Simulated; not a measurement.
# C6H2F4O2: harmonic frequencies at the relaxed geometry, by script

At which frequencies does C6H2F4O2 vibrate? The task is harmonic frequencies at the relaxed geometry, for C6H2F4O2. SMILES: Oc1c(F)c(O)c(F)c(F)c1F.

Program: an electronic-structure code through its Python package. Level of theory: PBE/def2-SVP. These are calculated values, not measurements.

**1. Starting point**

Bond lengths: O1–C2 1.368 Å, C2–C3 1.394 Å, C3–F4 1.342 Å, C3–C5 1.391 Å, C5–O6 1.367 Å, C5–C7 1.392 Å, C7–F8 1.341 Å, C7–C9 1.390 Å, C9–F10 1.340 Å, C2–C11 1.393 Å, C9–C11 1.391 Å, C11–F12 1.341 Å, O1–H13 0.976 Å, O6–H14 0.976 Å. Angles (14 of 20 angles, heavy atoms first): O1–C2–C3 120.3°, O1–C2–C11 119.9°, C3–C2–C11 119.8°, C2–C3–F4 118.9°, C2–C3–C5 120.4°, F4–C3–C5 120.7°, C3–C5–O6 119.9°, C3–C5–C7 119.4°, O6–C5–C7 120.6°, C5–C7–F8 119.1°, C5–C7–C9 120.5°, F8–C7–C9 120.4°, C7–C9–F10 119.9°, C7–C9–C11 119.9°.

The script holds or builds the structure itself.

**2. The code**

freq_c6h2f4o2.py reads:

```python
"""Vibrations and zero-point energy of C6H2F4O2."""

import itertools

import dft as az
from ase import Atoms
from ase.data import atomic_numbers, covalent_radii
import numpy as np

BASIS = "def2-SVP"
XC = "PBE"

atoms = Atoms(["O", "C", "C", "F", "C", "O", "C", "F", "C", "F", "C", "F", "H", "H"], positions=[
    (-2.5808, -0.8462, -0.0569),
    (-1.3197, -0.3164, -0.0464),
    (-0.2128, -1.1389, 0.155),
    (-0.4067, -2.4539, 0.3375),
    (1.0706, -0.6016, 0.1658),
    (2.1494, -1.4175, 0.3642),
    (1.2414, 0.7665, -0.0263),
    (2.4816, 1.2775, -0.0146),
    (0.1417, 1.5928, -0.2278),
    (0.3187, 2.9087, -0.4117),
    (-1.1392, 1.0514, -0.2378),
    (-2.1967, 1.8525, -0.4325),
    (-2.5027, -1.808, 0.0923),
    (2.9553, -0.8669, 0.3392),
])
system = az.Crystal.molecule_from_ase(atoms)

calc = system.calculation().basis(gaussian=BASIS).functional(XC)
symbols = [site.symbol for site in system.cartesian_sites]
start = np.array([site.position_ang for site in system.cartesian_sites], dtype=float)
report = calc.relax(force_tolerance=0.003).run(threads=1).report
end = np.array(report["positions_ang"])

# pairs closer than 1.2 times the sum of covalent radii, before or after
radius = [covalent_radii[atomic_numbers[s]] for s in symbols]
span = lambda where, i, j: np.linalg.norm(where[i] - where[j])
bonded = [(i, j) for i, j in itertools.combinations(range(len(symbols)), 2) if min(span(start, i, j), span(end, i, j)) < 1.2 * (radius[i] + radius[j])]
print("pair        before    after (A)")
for i, j in bonded:
    print(f"{symbols[i]}{i}-{symbols[j]}{j}".ljust(10), f"{span(start, i, j):8.4f} {span(end, i, j):8.4f}")
for first, second in list(itertools.combinations(bonded, 2)):
    shared = set(first) & set(second)
    if shared and symbols[(j := shared.pop())] != "H":
        i, k = sorted((set(first) | set(second)) - {j})
        u, v = end[i] - end[j], end[k] - end[j]
        angle = np.degrees(np.arccos(np.clip(u @ v / np.linalg.norm(u) / np.linalg.norm(v), -1, 1)))
        print(f"final angle {symbols[i]}{i}-{symbols[j]}{j}-{symbols[k]}{k}: {angle:.2f} deg")

# same settings at the minimum
minimum = az.Crystal.molecule()
for symbol, place in zip(symbols, end):
    minimum = minimum.atom(symbol, place.tolist())
vibrating = (
    minimum.calculation()
    .basis(gaussian=BASIS)
    .functional(XC)
    .phonons(temperatures=(200, 600, 100))
)
vib = vibrating.run(threads=1).report["vibrations"]
sums = vib["harmonic_sums"]
modes = [m["omega_inv_cm"] for m in sums["modes_at_gamma"] if m["rigid_motion"] == "no"]
for number, w in enumerate(modes, start=1):
    print(f"mode {number:2d} {w:9.1f} 1/cm {w / 8065.544 * 1000:8.2f} meV")
print("imaginary modes:", sum(w < 0 for w in modes), " zero-point energy:", round(sums["zero_point_energy_ev"], 4), "eV")
print("T (K)   F_vib (eV)   S_vib (meV/K)   C_vib (meV/K)")
for row in zip(sums["temperatures_k"], sums["vibrational_free_energy_ev"], vib["entropy_ev_per_k"], vib["heat_capacity_ev_per_k"]):
    print(f"{row[0]:6.1f} {row[1]:11.4f} {1000 * row[2]:13.4f} {1000 * row[3]:15.4f}")

# all hydrogen replaced by deuterium
heavier = vibrating.phonons(masses={"H": 2.014102}).run(threads=1).report["vibrations"]["harmonic_sums"]
print("deuterated (1/cm):", " ".join(f"{m['omega_inv_cm']:.0f}" for m in heavier["modes_at_gamma"] if m["rigid_motion"] == "no"))
print("zero-point energy falls by", round(sums["zero_point_energy_ev"] - heavier["zero_point_energy_ev"], 4), "eV")
```

**3. Running it**

Launch:

```console
> python freq_c6h2f4o2.py
```

What it wrote:

```text
pair        before    after (A)
O0-C1        1.3679   1.3543
O0-H12       0.9764   0.9784
C1-C2        1.3937   1.4089
C1-C10       1.3929   1.4104
C2-F3        1.3417   1.3546
C2-C4        1.3914   1.4047
C4-O5        1.3671   1.3548
C4-C6        1.3920   1.4091
O5-H13       0.9764   0.9783
C6-F7        1.3414   1.3537
C6-C8        1.3902   1.4022
C8-F9        1.3404   1.3372
C8-C10       1.3907   1.4059
C10-F11      1.3409   1.3390
final angle C1-O0-H12: 107.05 deg
final angle O0-C1-C2: 121.54 deg
final angle O0-C1-C10: 119.79 deg
final angle C2-C1-C10: 118.65 deg
final angle C1-C2-F3: 117.08 deg
final angle C1-C2-C4: 122.45 deg
final angle C1-C10-C8: 120.02 deg
final angle C1-C10-F11: 120.07 deg
final angle F3-C2-C4: 120.43 deg
final angle C2-C4-O5: 120.63 deg
final angle C2-C4-C6: 117.36 deg
final angle O5-C4-C6: 121.99 deg
final angle C4-O5-H13: 107.10 deg
final angle C4-C6-F7: 117.54 deg
final angle C4-C6-C8: 121.57 deg
final angle F7-C6-C8: 120.85 deg
final angle C6-C8-F9: 120.14 deg
final angle C6-C8-C10: 119.83 deg
final angle F9-C8-C10: 120.00 deg
final angle C8-C10-F11: 119.88 deg
mode  1     131.3 1/cm    16.28 meV
mode  2     132.0 1/cm    16.37 meV
mode  3     138.5 1/cm    17.17 meV
mode  4     202.9 1/cm    25.16 meV
mode  5     255.8 1/cm    31.72 meV
mode  6     261.5 1/cm    32.42 meV
mode  7     268.9 1/cm    33.34 meV
mode  8     309.1 1/cm    38.33 meV
mode  9     313.3 1/cm    38.84 meV
mode 10     343.9 1/cm    42.63 meV
mode 11     346.2 1/cm    42.92 meV
mode 12     376.8 1/cm    46.71 meV
mode 13     422.8 1/cm    52.41 meV
mode 14     433.0 1/cm    53.68 meV
mode 15     436.0 1/cm    54.05 meV
mode 16     441.1 1/cm    54.69 meV
mode 17     556.5 1/cm    69.00 meV
mode 18     588.8 1/cm    73.00 meV
mode 19     594.6 1/cm    73.73 meV
mode 20     611.1 1/cm    75.77 meV
mode 21     764.2 1/cm    94.74 meV
mode 22     958.3 1/cm   118.81 meV
mode 23     997.3 1/cm   123.66 meV
mode 24    1148.0 1/cm   142.34 meV
mode 25    1169.8 1/cm   145.03 meV
mode 26    1244.2 1/cm   154.26 meV
mode 27    1270.2 1/cm   157.49 meV
mode 28    1315.6 1/cm   163.12 meV
mode 29    1394.2 1/cm   172.85 meV
mode 30    1496.6 1/cm   185.55 meV
mode 31    1521.0 1/cm   188.58 meV
mode 32    1541.7 1/cm   191.14 meV
mode 33    1648.2 1/cm   204.35 meV
mode 34    1661.5 1/cm   206.00 meV
mode 35    3666.1 1/cm   454.54 meV
mode 36    3667.8 1/cm   454.75 meV
imaginary modes: 0  zero-point energy: 2.0227 eV
T (K)   F_vib (eV)   S_vib (meV/K)   C_vib (meV/K)
 200.0      1.9724        0.7074          1.0547
 300.0      1.8759        1.2164          1.4595
 400.0      1.7307        1.6796          1.7635
 500.0      1.5414        2.0999          2.0027
 600.0      1.3120        2.4822          2.1892
deuterated (1/cm): 130 130 138 201 251 257 261 299 302 311 313 346 356 382 434 438 554 581 594 611 726 852 939 1048 1060 1161 1178 1315 1373 1492 1516 1534 1639 1658 2668 2670
zero-point energy falls by 0.1806 eV
```

Run time: 26 min. Hardware: 1 thread of Arm Neoverse V1, shared host; peak memory 0.35 GiB.

**4. The runs side by side**

The 3 runs, in the order started:

| run | kind of run | energy from run 1 (eV) | SCF cycles in all | CPU time (s) |
| --- | --- | --- | --- | --- |
| 1 | relaxation | 0.0000 | 145 | 200 |
| 2 | phonons | 0.0000 | 608 | 680 |
| 3 | phonons | 0.0000 | 608 | 680 |

**5. How the relaxation of run 1 went**

Step by step:

| step | energy from step 1 (eV) | largest force component (eV/Å) |
| --- | --- | --- |
| 1 | 0.0000 | 1.3205 |
| 2 | -0.0480 | 0.5948 |
| 3 | -0.0586 | 0.1106 |
| 4 | -0.0589 | 0.0186 |
| 5 | -0.0589 | 0.0116 |
| 6 | -0.0589 | 0.0053 |
| 7 | -0.0589 | 0.0014 |
| 8 | -0.0591 | 0.0191 |
| 9 | -0.0589 | 0.0120 |
| 10 | -0.0590 | 0.0104 |
| 11 | -0.0591 | 0.0065 |
| 12 | -0.0591 | 0.0138 |
| 13 | -0.0591 | 0.0090 |
| 14 | -0.0591 | 0.0158 |
| 15 | -0.0591 | 0.0026 |

Step 1 is the start. Steps 9, 10, 12, 14 were tried and not accepted.

Before: Bond lengths: O1–C2 1.368 Å, C2–C3 1.394 Å, C3–F4 1.342 Å, C3–C5 1.391 Å, C5–O6 1.367 Å, C5–C7 1.392 Å, C7–F8 1.341 Å, C7–C9 1.390 Å, C9–F10 1.340 Å, C2–C11 1.393 Å, C9–C11 1.391 Å, C11–F12 1.341 Å, O1–H13 0.976 Å, O6–H14 0.976 Å. Angles (14 of 20 angles, heavy atoms first): O1–C2–C3 120.3°, O1–C2–C11 119.9°, C3–C2–C11 119.8°, C2–C3–F4 118.9°, C2–C3–C5 120.4°, F4–C3–C5 120.7°, C3–C5–O6 119.9°, C3–C5–C7 119.4°, O6–C5–C7 120.6°, C5–C7–F8 119.1°, C5–C7–C9 120.5°, F8–C7–C9 120.4°, C7–C9–F10 119.9°, C7–C9–C11 119.9°.

After: Bond lengths: O1–C2 1.354 Å, C2–C3 1.409 Å, C3–F4 1.355 Å, C3–C5 1.405 Å, C5–O6 1.355 Å, C5–C7 1.409 Å, C7–F8 1.354 Å, C7–C9 1.402 Å, C9–F10 1.337 Å, C2–C11 1.410 Å, C9–C11 1.406 Å, C11–F12 1.339 Å, O1–H13 0.978 Å, O6–H14 0.978 Å. Angles (14 of 20 angles, heavy atoms first): O1–C2–C3 121.5°, O1–C2–C11 119.8°, C3–C2–C11 118.6°, C2–C3–F4 117.1°, C2–C3–C5 122.4°, F4–C3–C5 120.4°, C3–C5–O6 120.6°, C3–C5–C7 117.4°, O6–C5–C7 122.0°, C5–C7–F8 117.5°, C5–C7–C9 121.6°, F8–C7–C9 120.9°, C7–C9–F10 120.1°, C7–C9–C11 119.8°.

**6. Vibrations**

Frequencies (cm⁻¹; negative: imaginary): 131, 132, 138, 203, 256, 262, 269, 309, 313, 344, 346, 377, 423, 433, 436, 441, 557, 589, 595, 611, 764, 958, 997, 1148, 1170, 1244, 1270, 1316, 1394, 1497, 1521, 1542, 1648, 1661, 3666, 3668.

**7. Results**

| quantity | value |
| --- | --- |
| runs compared | 3 |
| highest frequency | 3668 cm⁻¹ |
| imaginary modes | 0 |
| zero-point energy | 2.023 eV |

What this shows: Run 1: The relaxation took 10 moves; the largest shift is 0.033 Å, of atom 5 (C). All frequencies are real, so the geometry is a minimum. The values are harmonic; measured fundamentals also hold anharmonic shifts, mostly downward for stretches. The frequencies are harmonic and unscaled, in a modest basis.
